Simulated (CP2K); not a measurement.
# GFN1-xTB run of CH7AlSiSn (SMILES [SiH3][SnH]1[CH2][AlH]1)

Aim: the vertical ionisation energy of CH7AlSiSn at GFN1-xTB, from 2 runs. 

The calculation is run with CP2K 2026.2.

## 1. Starting point

CH7AlSiSn: 11 atoms, total charge 0, spin state singlet. SMILES: `[SiH3][SnH]1[CH2][AlH]1`. Geometry: a rough force-field guess.

Bond lengths: Si1–Sn2 2.456 Å, Sn2–C3 2.111 Å, Sn2–Al4 2.674 Å, C3–Al4 1.860 Å, Si1–H5 1.517 Å, Si1–H6 1.460 Å, Si1–H7 1.471 Å, Sn2–H8 1.758 Å, C3–H9 1.166 Å, C3–H10 1.131 Å, Al4–H11 1.654 Å. Some angles: Si1–Sn2–C3 115.0°, Si1–Sn2–Al4 105.8°, C3–Sn2–Al4 43.8°, Sn2–C3–Al4 84.4°, Sn2–Al4–C3 51.8°, Si1–Sn2–H8 121.3°, C3–Sn2–H8 121.5°, Al4–Sn2–H8 103.6°, Sn2–Si1–H5 110.1°, Sn2–Si1–H6 113.0°.

## 2. Energy and gradient at GFN1-xTB

Contents of gas.inp:

```
&GLOBAL
  PROJECT_NAME gas
  RUN_TYPE ENERGY_FORCE
  PRINT_LEVEL MEDIUM
&END GLOBAL

&FORCE_EVAL
  METHOD QUICKSTEP
  &DFT
    &QS
      METHOD XTB
      EPS_DEFAULT 1.0E-10
      &XTB
        GFN_TYPE TBLITE
        &TBLITE
          METHOD GFN1
        &END TBLITE
        CHECK_ATOMIC_CHARGES F
      &END XTB
    &END QS
    # cluster boundary conditions
    &POISSON
      PERIODIC NONE
      POISSON_SOLVER ANALYTIC
    &END POISSON
    &SCF
      SCF_GUESS ATOMIC
      EPS_SCF 1.0E-07
      MAX_SCF 150
      ADDED_MOS 4
      &DIAGONALIZATION
        ALGORITHM STANDARD
      &END DIAGONALIZATION
      &MIXING
        METHOD DIRECT_P_MIXING
        ALPHA 0.4
      &END MIXING
      &SMEAR ON
        METHOD FERMI_DIRAC
        ELECTRONIC_TEMPERATURE [K] 300
      &END SMEAR
    &END SCF
    &PRINT
      &MOMENTS
        PERIODIC F
        REFERENCE COM
        MAX_MOMENT 1
      &END MOMENTS
      &MO ON
        ENERGIES T
        OCCUPATION_NUMBERS T
        NDIGITS 6
        &EACH
          QS_SCF 0
        &END EACH
        ADD_LAST NUMERIC
      &END MO
      &HIRSHFELD OFF
      &END HIRSHFELD
    &END PRINT
  &END DFT
  # atoms, cell and kinds
  &SUBSYS
    # box in angstrom
    &CELL
      ABC 15 16.6 14.2
      PERIODIC NONE
    &END CELL
    &COORD
      UNIT bohr
      Si    -2.2875135     3.3015405     0.1706423
      Sn     1.1189068     0.6765220    -1.5724411
      C      2.7888578    -1.8538213     1.0206411
      Al     0.2029566    -4.0232269     0.0430858
      H     -2.3094343     5.8666548    -1.1088913
      H     -2.0482741     3.7136898     2.8886354
      H     -4.7692908     2.1648702    -0.3545126
      H      1.5083794     0.3116158    -4.8522498
      H      2.7658032    -1.1585911     3.1121900
      H      4.7432126    -2.5299653     0.4809353
      H     -1.5905825    -6.5766249     0.2107045
    &END COORD
    &TOPOLOGY
      &CENTER_COORDINATES
      &END CENTER_COORDINATES
    &END TOPOLOGY
  &END SUBSYS
  &PRINT
    &FORCES ON
    &END FORCES
  &END PRINT
&END FORCE_EVAL
```

On the command line:

```console
$ OMP_NUM_THREADS=1 cp2k.psmp -i gas.inp -o gas.out
```

The program printed, shortened:

```text
CP2K| version string:                                       CP2K version 2026.2
[...]
 GLOBAL| Method name                                                        CP2K
[...]
 GLOBAL| Run type                                                   ENERGY_FORCE
[...]
                             - Atoms:                                         11
[...]
                             - Spherical basis functions:                     45
[...]
 Number of electrons:                                                         22
[...]
  *** SCF run converged in    15 steps ***
[...]
  Fermi energy:                                                -0.29746788369033
[...]
 TB_DIPOLE| Moment [Debye]          0.13262239      -0.63137609       0.03223682
 TB_DIPOLE| Derivative [a.u.]       0.00000000       0.00000000       0.00000000
[...]
 ENERGY| Total FORCE_EVAL ( QS ) energy [hartree]            -11.375887481084190
 FORCES| Atomic forces [hartree/bohr]
 FORCES|   Atom     x               y               z               |f|
 FORCES|      1 -1.76102516E-02  1.25869594E-02 -8.33848126E-03   2.31966114E-02
 FORCES|      2 -9.12322452E-03  2.56833893E-02 -3.48995999E-02   4.42815061E-02
 FORCES|      3  7.33617306E-02 -3.64922309E-02  7.39893973E-02   1.10399535E-01
 FORCES|      4 -4.18469711E-02  3.04080924E-03 -2.43575701E-02   4.85150155E-02
 FORCES|      5 -5.01947181E-04 -1.51062500E-02  8.36572077E-03   1.72753010E-02
 FORCES|      6  9.98811796E-04 -1.88962448E-03 -3.88355219E-03   4.43286401E-03
 FORCES|      7 -2.68324106E-03  8.52566869E-03  4.42592865E-03   9.97374822E-03
 FORCES|      8 -3.32046281E-04 -5.76630433E-03  8.94227315E-03   1.06454107E-02
 FORCES|      9  3.79482164E-03 -5.63496329E-03 -3.76963591E-02   3.83036418E-02
 FORCES|     10 -1.49620416E-02  1.40729196E-02  9.49264332E-03   2.26278597E-02
 FORCES|     11  8.90435935E-03  9.79626708E-04  3.95959934E-03   9.79416718E-03
 FORCES| Sum     1.90819582E-17  3.18755439E-17 -1.34441069E-16
 FORCES| Total atomic force                                       1.39479649E-16
[...]
```

Wall time 0.44 s (1 thread of Arm Neoverse N1, shared host); peak memory 0.14 GiB.

## 3. The doublet cation

Contents of molecule.inp:

```
&global
    project molecule
    run_type ENERGY_FORCE
    print_level MEDIUM
&end

&force_eval
    method Quickstep
    &dft
        charge 1
        multiplicity 2
        uks T
        &qs
            method XTB
            eps_default 1.0E-10
            &xtb
                gfn_type TBLITE
                &tblite
                    method GFN1
                &end
                check_atomic_charges F
            &end
        &end
        # cluster boundary conditions
        &poisson
            periodic NONE
            poisson_solver ANALYTIC
        &end
        &scf
            scf_guess ATOMIC
            eps_scf 1.0E-07
            max_scf 150
            added_mos 2
            &diagonalization
                algorithm STANDARD
            &end
            &mixing
                method DIRECT_P_MIXING
                alpha 0.4
            &end
        &end
        # extra output
        &print
            &moments
                periodic F
                reference COM
                max_moment 1
            &end
            &mo ON
                energies T
                occupation_numbers T
                ndigits 6
                &each
                    qs_scf 0
                &end
                add_last NUMERIC
            &end
            &hirshfeld OFF
            &end
        &end
    &end
    &subsys
        &cell
            abc [angstrom] 15 16.6 14.2
            periodic NONE
        &end
        &coord
            UNIT bohr
            Si    -2.2875135     3.3015405     0.1706423
            Sn     1.1189068     0.6765220    -1.5724411
            C      2.7888578    -1.8538213     1.0206411
            Al     0.2029566    -4.0232269     0.0430858
            H     -2.3094343     5.8666548    -1.1088913
            H     -2.0482741     3.7136898     2.8886354
            H     -4.7692908     2.1648702    -0.3545126
            H      1.5083794     0.3116158    -4.8522498
            H      2.7658032    -1.1585911     3.1121900
            H      4.7432126    -2.5299653     0.4809353
            H     -1.5905825    -6.5766249     0.2107045
        &end
        &topology
            &center_coordinates
            &end
        &end
    &end
    &print
        &forces ON
        &end
    &end
&end
```

On the command line:

```console
$ OMP_NUM_THREADS=1 cp2k.psmp molecule.inp > molecule.out
```

The program printed, shortened:

```text
CP2K| version string:                                       CP2K version 2026.2
[...]
 GLOBAL| Method name                                                        CP2K
[...]
 GLOBAL| Run type                                                   ENERGY_FORCE
[...]
                             - Atoms:                                         11
[...]
                             - Spherical basis functions:                     45
[...]
 Number of electrons:                                                         11
[...]
  *** SCF run converged in    17 steps ***
[...]
  Fermi energy:                                                -0.50823285919502
[...]
 TB_DIPOLE| Moment [Debye]         -1.27096582      -2.57750959       1.48471464
 TB_DIPOLE| Derivative [a.u.]       0.00000000       0.00000000       0.00000000
[...]
 ENERGY| Total FORCE_EVAL ( QS ) energy [hartree]            -10.963751141731500
 FORCES| Atomic forces [hartree/bohr]
 FORCES|   Atom     x               y               z               |f|
 FORCES|      1 -2.85063053E-02  3.10295384E-02  7.77034477E-05   4.21360622E-02
 FORCES|      2 -2.98952650E-04  1.95203154E-02 -3.63272820E-02   4.12407990E-02
 FORCES|      3  6.42024725E-02 -9.10359816E-03  5.36828856E-02   8.41824517E-02
 FORCES|      4 -3.51819164E-02 -2.67674964E-02 -6.96139315E-03   4.47518390E-02
 FORCES|      5  1.66428265E-03 -1.46899777E-02  6.70866952E-03   1.62348861E-02
 FORCES|      6  2.04608721E-03 -2.08869873E-03 -4.58978701E-04   2.95969537E-03
 FORCES|      7  2.38293130E-04  1.32100111E-03  1.58014180E-03   2.07332479E-03
 FORCES|      8  2.96066454E-03 -5.49235926E-03  9.32005855E-03   1.12158386E-02
 FORCES|      9  8.01781233E-04 -1.11036389E-02 -3.63097090E-02   3.79780018E-02
 FORCES|     10 -1.80622800E-02  6.28454077E-03  9.46907809E-03   2.13402167E-02
 FORCES|     11  1.01358730E-02  1.10903734E-02 -7.81174041E-04   1.50446847E-02
 FORCES| Sum    -3.81639165E-17  1.64798730E-16 -1.25767452E-16
 FORCES| Total atomic force                                       2.10790318E-16
[...]
```

Wall time 0.48 s (1 thread of Arm Neoverse N1, shared host); peak memory 0.14 GiB.

## 4. Outcome

At GFN1-xTB:

```
                                                    quantity         value
                             singlet CH7AlSiSn: total energy  -11.37589 Eh
singlet CH7AlSiSn: dipole moment (from atomic charges alone)        0.65 D
                              singlet CH7AlSiSn: HOMO energy      -8.73 eV
                              singlet CH7AlSiSn: LUMO energy      -7.46 eV
                            singlet CH7AlSiSn: HOMO–LUMO gap       1.26 eV
                 singlet CH7AlSiSn: largest force on an atom    5.677 eV/Å
                                doublet cation: total energy  -10.96375 Eh
          doublet cation: HOMO energy (highest over α and β)     -13.94 eV
           doublet cation: LUMO energy (lowest over α and β)     -13.72 eV
                    doublet cation: largest force on an atom    4.329 eV/Å
          vertical ionisation energy (to the doublet cation)     11.215 eV
```

**Reading.** The vertical ionisation energy comes to 11.21 eV (259 kcal/mol). The largest force (singlet CH7AlSiSn) is 5.68 eV/Å: the shape isn't a stationary point for this species at this level. xTB total energies overstate such differences by several eV unless an empirical shift is taken off; none is applied here. The dipole (singlet CH7AlSiSn) comes from point charges on the atoms alone, without atomic dipoles, so it is partial.
